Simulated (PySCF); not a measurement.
# C₃H₅NOSi: core binding energies at several levels of theory

How much do the core binding energies of C₃H₅NOSi (`NC(=O)C#C[SiH3]`) depend on the level of theory, and what does each level cost?

The runs use PySCF 2.14.0, with density-fitted response routines of our own; the level of theory stands in each step. All values are computed, except where a source is named. Atoms are numbered from 0 throughout.

## 1. The starting structure

11 atoms, charge 0, multiplicity 1; geometry from: PBE0-D3(BJ)/def2-SVP.

Bonds of the start (Å): N0–C1 1.36, C1–O2 1.21, C1–C3 1.47, C3–C4 1.22, C4–Si5 1.84, N0–H6 1.01, N0–H7 1.01, Si5–H8 1.49, Si5–H9 1.49, Si5–H10 1.49.

## 2. X-ray photoelectron lines: SCAN, X2C

What the job is given:

```
{"job": {"kind": "xps"}, "charge": 0, "multiplicity": 1}
N     -2.598709     0.343292     0.432469
C     -1.754407     0.137042    -0.609574
O     -2.105851     0.069796    -1.767011
C     -0.349613     0.003657    -0.212320
C      0.828684    -0.114144     0.077946
Si     2.612917    -0.281808     0.476158
H     -3.588009     0.425199     0.235412
H     -2.272291     0.366752     1.387470
H      3.114693    -1.580634    -0.055792
H      2.794866    -0.242976     1.956066
H      3.358318     0.847055    -0.149966
```

With the program's defaults for keys left out, this is: delta-SCF UKS SCAN, pcX-2 on the ionised atom, pcseg-1 elsewhere, spin-free X2C.

Launch:

```sh
> OMP_NUM_THREADS=1 python probes_run.py task.json out
```

This one command runs all jobs of the session in turn.

The log of the run:

```text
ground state, core basis on atom 0 (N), 144 functions
  cycle   1  E = -537.12681832  |g| = 8.23e-01
  cycle   2  E = -536.13546105  |g| = 2.22e+00
  cycle   3  E = -537.23262265  |g| = 3.97e-01
  cycle   4  E = -537.26496383  |g| = 1.89e-01
  cycle   5  E = -537.26786688  |g| = 1.48e-01
  cycle   6  E = -537.27366792  |g| = 2.54e-02
  cycle   7  E = -537.27382530  |g| = 8.91e-03
  cycle   8  E = -537.27384582  |g| = 1.68e-03
  cycle   9  E = -537.27384790  |g| = 5.84e-04
  cycle  10  E = -537.27384517  |g| = 1.34e-04
  E(ground) = -537.31649899 Eh
hole in N 1s of atom 0
  cycle   1  E = -521.64506102  |g| = 1.86e+00
  cycle   2  E = -519.32978673  |g| = 2.71e+00
  cycle   3  E = -521.97087685  |g| = 8.50e-01
  cycle   4  E = -521.92924781  |g| = 9.66e-01
  cycle   5  E = -522.33197316  |g| = 1.39e-01
  cycle   6  E = -522.33881571  |g| = 9.10e-02
  cycle   7  E = -522.34224890  |g| = 4.97e-02
  cycle   8  E = -522.34346048  |g| = 1.79e-02
  cycle   9  E = -522.34363070  |g| = 2.80e-03
  cycle  10  E = -522.34363619  |g| = 1.16e-03
  cycle  11  E = -522.34363805  |g| = 4.66e-04
  E(ion) = -522.38511502 Eh   <S^2> = 0.7646   hole on atom = 1.000   binding energy = 406.304 eV
ground state, core basis on atom 1 (C), 144 functions
  cycle   1  E = -537.26795491  |g| = 5.91e-02
  cycle   2  E = -537.26744729  |g| = 4.74e-02
  cycle   3  E = -537.26686152  |g| = 6.58e-02
  cycle   4  E = -537.26804715  |g| = 8.66e-03
  cycle   5  E = -537.26806378  |g| = 1.25e-03
  cycle   6  E = -537.26806533  |g| = 3.00e-04
  E(ground) = -537.31229377 Eh
hole in C 1s of atom 1
  cycle   1  E = -525.89034300  |g| = 1.51e+00
  cycle   2  E = -522.85637682  |g| = 2.56e+00
  cycle   3  E = -525.83378053  |g| = 9.38e-01
  cycle   4  E = -526.14586001  |g| = 7.50e-01
  cycle   5  E = -526.40378422  |g| = 2.84e-01
  cycle   6  E = -526.39766408  |g| = 3.05e-01
  cycle   7  E = -526.44157955  |g| = 3.87e-02
  cycle   8  E = -526.44216869  |g| = 2.01e-02
  cycle   9  E = -526.44231442  |g| = 8.37e-03
  cycle  10  E = -526.44236313  |g| = 3.32e-03
  cycle  11  E = -526.44238132  |g| = 1.78e-03
  cycle  12  E = -526.44239402  |g| = 1.22e-03
  cycle  13  E = -526.44240324  |g| = 7.89e-04
  cycle  14  E = -526.44240797  |g| = 4.67e-04
  E(ion) = -526.48537040 Eh   <S^2> = 0.7780   hole on atom = 1.000   binding energy = 294.616 eV
ground state, core basis on atom 2 (O), 144 functions
  cycle   1  E = -537.28955162  |g| = 9.92e-02
  cycle   2  E = -537.28715929  |g| = 1.17e-01
  cycle   3  E = -537.28844299  |g| = 8.51e-02
  cycle   4  E = -537.28988000  |g| = 6.13e-03
  cycle   5  E = -537.28988670  |g| = 3.13e-03
  cycle   6  E = -537.28989062  |g| = 7.87e-04
  cycle   7  E = -537.28988978  |g| = 1.09e-04
  E(ground) = -537.33160159 Eh
hole in O 1s of atom 2
  cycle   1  E = -516.70588919  |g| = 2.22e+00
  cycle   2  E = -515.98227803  |g| = 2.31e+00
  cycle   3  E = -517.27547858  |g| = 7.25e-01
  cycle   4  E = -517.21540806  |g| = 7.52e-01
  cycle   5  E = -517.53229003  |g| = 1.72e-01
  cycle   6  E = -517.54343995  |g| = 9.87e-02
  cycle   7  E = -517.54807431  |g| = 2.25e-02
  cycle   8  E = -517.54836668  |g| = 7.72e-03
  cycle   9  E = -517.54840361  |g| = 2.26e-03
  cycle  10  E = -517.54840762  |g| = 1.04e-03
  cycle  11  E = -517.54840823  |g| = 5.08e-04
  cycle  12  E = -517.54840986  |g| = 2.57e-04
  E(ion) = -517.59163613 Eh   <S^2> = 0.7651   hole on atom = 1.000   binding energy = 537.152 eV
ground state, core basis on atom 3 (C), 144 functions
  cycle   1  E = -537.26434563  |g| = 9.20e-02
  cycle   2  E = -537.25747370  |g| = 1.94e-01
  cycle   3  E = -537.26521300  |g| = 3.01e-02
  cycle   4  E = -537.26534660  |g| = 1.82e-02
  cycle   5  E = -537.26542126  |g| = 5.49e-03
  cycle   6  E = -537.26542851  |g| = 8.67e-04
  cycle   7  E = -537.26542905  |g| = 2.48e-04
  E(ground) = -537.31103742 Eh
hole in C 1s of atom 3
  cycle   1  E = -525.99486171  |g| = 1.51e+00
  cycle   2  E = -523.45871804  |g| = 2.59e+00
  cycle   3  E = -526.40098263  |g| = 5.66e-01
  cycle   4  E = -525.68370631  |g| = 1.36e+00
  cycle   5  E = -526.54835352  |g| = 2.25e-01
  cycle   6  E = -526.57191186  |g| = 1.25e-01
  cycle   7  E = -526.57890561  |g| = 4.11e-02
  cycle   8  E = -526.57997529  |g| = 1.45e-02
  cycle   9  E = -526.58017493  |g| = 1.32e-02
  cycle  10  E = -526.58036545  |g| = 7.65e-03
  cycle  11  E = -526.58049239  |g| = 4.51e-03
  cycle  12  E = -526.58052123  |g| = 1.51e-03
  cycle  13  E = -526.58052559  |g| = 5.48e-04
  cycle  14  E = -526.58052529  |g| = 2.62e-04
  E(ion) = -526.62451520 Eh   <S^2> = 0.8578   hole on atom = 1.000   binding energy = 290.795 eV
ground state, core basis on atom 4 (C), 144 functions
  cycle   1  E = -537.26470605  |g| = 6.21e-02
  cycle   2  E = -537.26339619  |g| = 7.57e-02
  cycle   3  E = -537.26396467  |g| = 5.87e-02
  cycle   4  E = -537.26488794  |g| = 6.12e-03
  cycle   5  E = -537.26489429  |g| = 1.39e-03
  cycle   6  E = -537.26489557  |g| = 6.11e-04
  cycle   7  E = -537.26489688  |g| = 2.24e-04
  E(ground) = -537.31011788 Eh
hole in C 1s of atom 4
  cycle   1  E = -526.00501253  |g| = 1.51e+00
  cycle   2  E = -521.10764735  |g| = 2.96e+00
  cycle   3  E = -525.91860670  |g| = 1.19e+00
  cycle   4  E = -526.41359309  |g| = 6.32e-01
  cycle   5  E = -526.47837911  |g| = 4.80e-01
  cycle   6  E = -526.57412890  |g| = 1.91e-01
  cycle   7  E = -526.59043980  |g| = 5.57e-02
  cycle   8  E = -526.59188201  |g| = 3.12e-02
  cycle   9  E = -526.59251627  |g| = 1.12e-02
  cycle  10  E = -526.59269534  |g| = 7.03e-03
  cycle  11  E = -526.59286546  |g| = 2.99e-03
  cycle  12  E = -526.59288736  |g| = 1.34e-03
  cycle  13  E = -526.59288941  |g| = 5.15e-04
  cycle  14  E = -526.59288965  |g| = 2.34e-04
  E(ion) = -526.63655467 Eh   <S^2> = 0.8557   hole on atom = 1.000   binding energy = 290.442 eV
ground state, core basis on atom 5 (Si), 155 functions
  cycle   1  E = -537.35401925  |g| = 2.88e-01
  cycle   2  E = -537.35256122  |g| = 8.65e-02
  cycle   3  E = -537.34191620  |g| = 2.13e-01
  cycle   4  E = -537.35430951  |g| = 1.70e-02
  cycle   5  E = -537.35435627  |g| = 2.15e-03
  cycle   6  E = -537.35435829  |g| = 5.82e-04
  cycle   7  E = -537.35435681  |g| = 2.03e-04
  E(ground) = -537.35718808 Eh
hole in Si 1s of atom 5
  cycle   1  E = -468.40583336  |g| = 4.35e+00
  cycle   2  E = -462.23693755  |g| = 3.34e+00
  cycle   3  E = -438.80905444  |g| = 4.82e+00
  cycle   4  E = -468.74732283  |g| = 1.21e+00
  cycle   5  E = -468.77798751  |g| = 1.25e+00
  cycle   6  E = -469.38963060  |g| = 3.76e-01
  cycle   7  E = -469.43603141  |g| = 2.00e-01
  cycle   8  E = -469.45599371  |g| = 9.43e-02
  cycle   9  E = -469.45974060  |g| = 4.07e-02
  cycle  10  E = -469.46053505  |g| = 1.08e-02
  cycle  11  E = -469.46058445  |g| = 3.26e-03
  cycle  12  E = -469.46059066  |g| = 1.27e-03
  cycle  13  E = -469.46059161  |g| = 2.68e-04
  E(ion) = -469.47194356 Eh   <S^2> = 0.7523   hole on atom = 1.000   binding energy = 1847.252 eV
hole in Si 2p of atom 5
  cycle   1  E = -533.06456284  |g| = 1.23e+00
  cycle   2  E = -527.70692212  |g| = 2.73e+00
  cycle   3  E = -532.39078402  |g| = 1.28e+00
  cycle   4  E = -533.31127966  |g| = 3.88e-01
  cycle   5  E = -533.33267565  |g| = 3.28e-01
  cycle   6  E = -533.37159616  |g| = 1.64e-01
  cycle   7  E = -533.38516329  |g| = 5.27e-02
  cycle   8  E = -533.38630091  |g| = 2.16e-02
  cycle   9  E = -533.38654354  |g| = 4.60e-03
  cycle  10  E = -533.38655336  |g| = 1.15e-03
  cycle  11  E = -533.38655440  |g| = 4.02e-04
  E(ion) = -533.40089427 Eh   <S^2> = 0.7519   hole on atom = 1.002   binding energy = 107.656 eV
  2p3/2 = 107.429 eV   2p1/2 = 108.053 eV
```

It took 43 s on 1 thread of Arm Neoverse V1, shared host; peak memory 0.49 GiB.

Binding energies by hole, beside the orbital energy of the ground state; the difference holds orbital relaxation and, for a density functional, its self-interaction error:

| hole | stands for | environment | ΔSCF (eV; 2p as the shell's mean) | −ε (eV) | ⟨S²⟩ |
| --- | --- | --- | --- | --- | --- |
| N1s on N0 | N0 | amide-type nitrogen | 406.30 | 387.1 | 0.765 |
| C1s on C1 | C1 | amide carbonyl carbon | 294.62 | 277.2 | 0.778 |
| O1s on O2 | O2 | amide-type carbonyl oxygen | 537.15 | 516.1 | 0.765 |
| C1s on C3 | C3 | alkyne carbon | 290.80 (doubtful) | 274.3 | 0.858 |
| C1s on C4 | C4 | alkyne carbon | 290.44 (doubtful) | 274.0 | 0.856 |
| Si1s on Si5 | Si5 | silicon bonded to C, 3 H | 1847.25 | 1794.0 | 0.752 |
| Si2p on Si5 | Si5 | silicon bonded to C, 3 H | 107.64 | 96.8 | 0.752 |

Doubtful: the ion did not converge, its hole moved, or its ⟨S²⟩ is well above 0.75.

With the spin-orbit splitting: Si5 2p3/2 107.43, 2p1/2 108.05 eV. The table gives each 2p level as the mean over the whole 2p shell (two parts 2p3/2, one part 2p1/2), which differs a little from the single hole in the log.

## 3. Core-electron binding energies: B3LYP, X2C

Settings changed since step 2:

```diff
@@ -1,2 +1,2 @@
-{"job": {"kind": "xps"}, "charge": 0, "multiplicity": 1}
+{"job": {"kind": "xps", "xc": "B3LYP"}, "charge": 0, "multiplicity": 1}
 N     -2.598709     0.343292     0.432469
```

Level: delta-SCF UKS B3LYP, pcX-2 on the ionised atom, pcseg-1 elsewhere, spin-free X2C.

The log of the run:

```text
ground state, core basis on atom 0 (N), 144 functions
  cycle   1  E = -537.26376863  |g| = 8.64e-01
  cycle   2  E = -536.50891609  |g| = 2.07e+00
  cycle   3  E = -537.40185625  |g| = 2.85e-01
  cycle   4  E = -537.41796956  |g| = 1.23e-01
  cycle   5  E = -537.42015793  |g| = 6.33e-02
  cycle   6  E = -537.42113250  |g| = 1.72e-02
  cycle   7  E = -537.42120384  |g| = 4.88e-03
  cycle   8  E = -537.42120887  |g| = 1.01e-03
  cycle   9  E = -537.42120860  |g| = 2.92e-04
  E(ground) = -537.42128042 Eh
hole in N 1s of atom 0
  cycle   1  E = -521.80100766  |g| = 1.87e+00
  cycle   2  E = -521.10225520  |g| = 2.14e+00
  cycle   3  E = -522.32480672  |g| = 6.49e-01
  cycle   4  E = -522.37314761  |g| = 5.50e-01
  cycle   5  E = -522.48984716  |g| = 6.12e-02
  cycle   6  E = -522.49135480  |g| = 3.00e-02
  cycle   7  E = -522.49177450  |g| = 1.11e-02
  cycle   8  E = -522.49183237  |g| = 3.41e-03
  cycle   9  E = -522.49183864  |g| = 8.47e-04
  cycle  10  E = -522.49183881  |g| = 3.04e-04
  E(ion) = -522.49189614 Eh   <S^2> = 0.7583   hole on atom = 1.000   binding energy = 406.249 eV
ground state, core basis on atom 1 (C), 144 functions
  cycle   1  E = -537.41564161  |g| = 4.94e-02
  cycle   2  E = -537.41532809  |g| = 4.65e-02
  cycle   3  E = -537.41558385  |g| = 3.15e-02
  cycle   4  E = -537.41579740  |g| = 1.18e-02
  cycle   5  E = -537.41582974  |g| = 1.49e-03
  cycle   6  E = -537.41583122  |g| = 1.22e-04
  E(ground) = -537.41579932 Eh
hole in C 1s of atom 1
  cycle   1  E = -526.04199678  |g| = 1.51e+00
  cycle   2  E = -523.41702415  |g| = 2.42e+00
  cycle   3  E = -526.14260476  |g| = 8.23e-01
  cycle   4  E = -526.39652039  |g| = 6.25e-01
  cycle   5  E = -526.57305316  |g| = 1.61e-01
  cycle   6  E = -526.57001036  |g| = 1.80e-01
  cycle   7  E = -526.58389042  |g| = 3.26e-02
  cycle   8  E = -526.58431231  |g| = 9.43e-03
  cycle   9  E = -526.58435755  |g| = 3.43e-03
  cycle  10  E = -526.58436673  |g| = 1.32e-03
  cycle  11  E = -526.58437243  |g| = 7.85e-04
  cycle  12  E = -526.58437423  |g| = 4.16e-04
  E(ion) = -526.58437423 Eh   <S^2> = 0.7631   hole on atom = 1.000   binding energy = 294.738 eV
ground state, core basis on atom 2 (O), 144 functions
  cycle   1  E = -537.43725760  |g| = 7.23e-02
  cycle   2  E = -537.43627585  |g| = 8.16e-02
  cycle   3  E = -537.43710293  |g| = 4.56e-02
  cycle   4  E = -537.43747628  |g| = 4.94e-03
  cycle   5  E = -537.43748125  |g| = 8.79e-04
  cycle   6  E = -537.43748151  |g| = 6.17e-04
  cycle   7  E = -537.43748207  |g| = 1.00e-04
  E(ground) = -537.43733191 Eh
hole in O 1s of atom 2
  cycle   1  E = -516.86772947  |g| = 2.24e+00
  cycle   2  E = -516.36400774  |g| = 2.24e+00
  cycle   3  E = -517.57492305  |g| = 5.33e-01
  cycle   4  E = -517.54972655  |g| = 5.45e-01
  cycle   5  E = -517.69810243  |g| = 1.12e-01
  cycle   6  E = -517.70346428  |g| = 4.24e-02
  cycle   7  E = -517.70420855  |g| = 1.23e-02
  cycle   8  E = -517.70429961  |g| = 2.34e-03
  cycle   9  E = -517.70430141  |g| = 9.07e-04
  cycle  10  E = -517.70430267  |g| = 2.13e-04
  E(ion) = -517.70416291 Eh   <S^2> = 0.7577   hole on atom = 1.000   binding energy = 536.967 eV
ground state, core basis on atom 3 (C), 144 functions
  cycle   1  E = -537.41345663  |g| = 5.63e-02
  cycle   2  E = -537.41212834  |g| = 8.94e-02
  cycle   3  E = -537.41366883  |g| = 2.35e-02
  cycle   4  E = -537.41376055  |g| = 9.60e-03
  cycle   5  E = -537.41378446  |g| = 2.48e-03
  cycle   6  E = -537.41378553  |g| = 3.88e-04
  E(ground) = -537.41367741 Eh
hole in C 1s of atom 3
  cycle   1  E = -526.14730226  |g| = 1.52e+00
  cycle   2  E = -524.62438838  |g| = 2.26e+00
  cycle   3  E = -526.58475403  |g| = 5.46e-01
  cycle   4  E = -526.61586607  |g| = 5.20e-01
  cycle   5  E = -526.70707704  |g| = 1.73e-01
  cycle   6  E = -526.71928583  |g| = 5.81e-02
  cycle   7  E = -526.72106164  |g| = 1.10e-02
  cycle   8  E = -526.72114137  |g| = 8.46e-03
  cycle   9  E = -526.72120039  |g| = 2.77e-03
  cycle  10  E = -526.72123711  |g| = 1.20e-03
  cycle  11  E = -526.72123983  |g| = 2.27e-04
  E(ion) = -526.72118407 Eh   <S^2> = 0.7857   hole on atom = 1.000   binding energy = 290.958 eV
ground state, core basis on atom 4 (C), 144 functions
  cycle   1  E = -537.41284042  |g| = 4.96e-02
  cycle   2  E = -537.41169862  |g| = 7.30e-02
  cycle   3  E = -537.41285411  |g| = 2.75e-02
  cycle   4  E = -537.41304682  |g| = 1.37e-03
  cycle   5  E = -537.41304839  |g| = 5.89e-04
  cycle   6  E = -537.41304818  |g| = 1.56e-04
  E(ground) = -537.41306909 Eh
hole in C 1s of atom 4
  cycle   1  E = -526.15866772  |g| = 1.52e+00
  cycle   2  E = -522.31944049  |g| = 2.88e+00
  cycle   3  E = -526.29376608  |g| = 9.94e-01
  cycle   4  E = -526.57681602  |g| = 6.16e-01
  cycle   5  E = -526.68405568  |g| = 3.35e-01
  cycle   6  E = -526.72979073  |g| = 1.04e-01
  cycle   7  E = -526.73431784  |g| = 3.03e-02
  cycle   8  E = -526.73475980  |g| = 1.41e-02
  cycle   9  E = -526.73487968  |g| = 5.38e-03
  cycle  10  E = -526.73490878  |g| = 2.36e-03
  cycle  11  E = -526.73493176  |g| = 9.05e-04
  cycle  12  E = -526.73493410  |g| = 1.76e-04
  E(ion) = -526.73495985 Eh   <S^2> = 0.7852   hole on atom = 1.000   binding energy = 290.566 eV
ground state, core basis on atom 5 (Si), 155 functions
  cycle   1  E = -537.47553678  |g| = 1.65e-01
  cycle   2  E = -537.47564443  |g| = 3.67e-02
  cycle   3  E = -537.47569155  |g| = 2.11e-02
  cycle   4  E = -537.47573380  |g| = 1.15e-02
  cycle   5  E = -537.47576731  |g| = 1.99e-03
  cycle   6  E = -537.47576849  |g| = 3.22e-04
  E(ground) = -537.47581462 Eh
hole in Si 1s of atom 5
  cycle   1  E = -468.56559159  |g| = 4.39e+00
  cycle   2  E = -465.66320335  |g| = 2.93e+00
  cycle   3  E = -451.49666298  |g| = 3.72e+00
  cycle   4  E = -469.42829684  |g| = 6.74e-01
  cycle   5  E = -469.15112863  |g| = 1.09e+00
  cycle   6  E = -469.61550522  |g| = 2.21e-01
  cycle   7  E = -469.63686099  |g| = 6.66e-02
  cycle   8  E = -469.63854856  |g| = 3.03e-02
  cycle   9  E = -469.63901255  |g| = 1.05e-02
  cycle  10  E = -469.63906442  |g| = 2.64e-03
  cycle  11  E = -469.63906840  |g| = 8.96e-04
  cycle  12  E = -469.63906902  |g| = 2.56e-04
  E(ion) = -469.63910344 Eh   <S^2> = 0.7518   hole on atom = 1.000   binding energy = 1845.931 eV
hole in Si 2p of atom 5
  cycle   1  E = -533.19419503  |g| = 1.22e+00
  cycle   2  E = -532.25325031  |g| = 1.59e+00
  cycle   3  E = -533.07140229  |g| = 9.22e-01
  cycle   4  E = -533.49532893  |g| = 2.24e-01
  cycle   5  E = -533.51147336  |g| = 1.37e-01
  cycle   6  E = -533.51704558  |g| = 7.51e-02
  cycle   7  E = -533.51952177  |g| = 2.44e-02
  cycle   8  E = -533.51978660  |g| = 5.37e-03
  cycle   9  E = -533.51979987  |g| = 2.18e-03
  cycle  10  E = -533.51980233  |g| = 6.15e-04
  cycle  11  E = -533.51980277  |g| = 2.74e-04
  E(ion) = -533.51982695 Eh   <S^2> = 0.7519   hole on atom = 1.002   binding energy = 107.648 eV
  2p3/2 = 107.421 eV   2p1/2 = 108.040 eV
```

It took 54 s on 1 thread of Arm Neoverse V1, shared host; peak memory 0.56 GiB.

Binding energies by hole, beside the orbital energy of the ground state; the difference holds orbital relaxation and, for a density functional, its self-interaction error:

| hole | stands for | environment | ΔSCF (eV; 2p as the shell's mean) | −ε (eV) | ⟨S²⟩ |
| --- | --- | --- | --- | --- | --- |
| N1s on N0 | N0 | amide-type nitrogen | 406.25 | 390.9 | 0.758 |
| C1s on C1 | C1 | amide carbonyl carbon | 294.74 | 280.6 | 0.763 |
| O1s on O2 | O2 | amide-type carbonyl oxygen | 536.97 | 520.3 | 0.758 |
| C1s on C3 | C3 | alkyne carbon | 290.96 | 277.7 | 0.786 |
| C1s on C4 | C4 | alkyne carbon | 290.57 | 277.3 | 0.785 |
| Si1s on Si5 | Si5 | silicon bonded to C, 3 H | 1845.93 | 1803.5 | 0.752 |
| Si2p on Si5 | Si5 | silicon bonded to C, 3 H | 107.63 | 99.4 | 0.752 |

With the spin-orbit splitting: Si5 2p3/2 107.42, 2p1/2 108.04 eV. The table gives each 2p level as the mean over the whole 2p shell (two parts 2p3/2, one part 2p1/2), which differs a little from the single hole in the log.

(Part 1 of 4 ends here.)
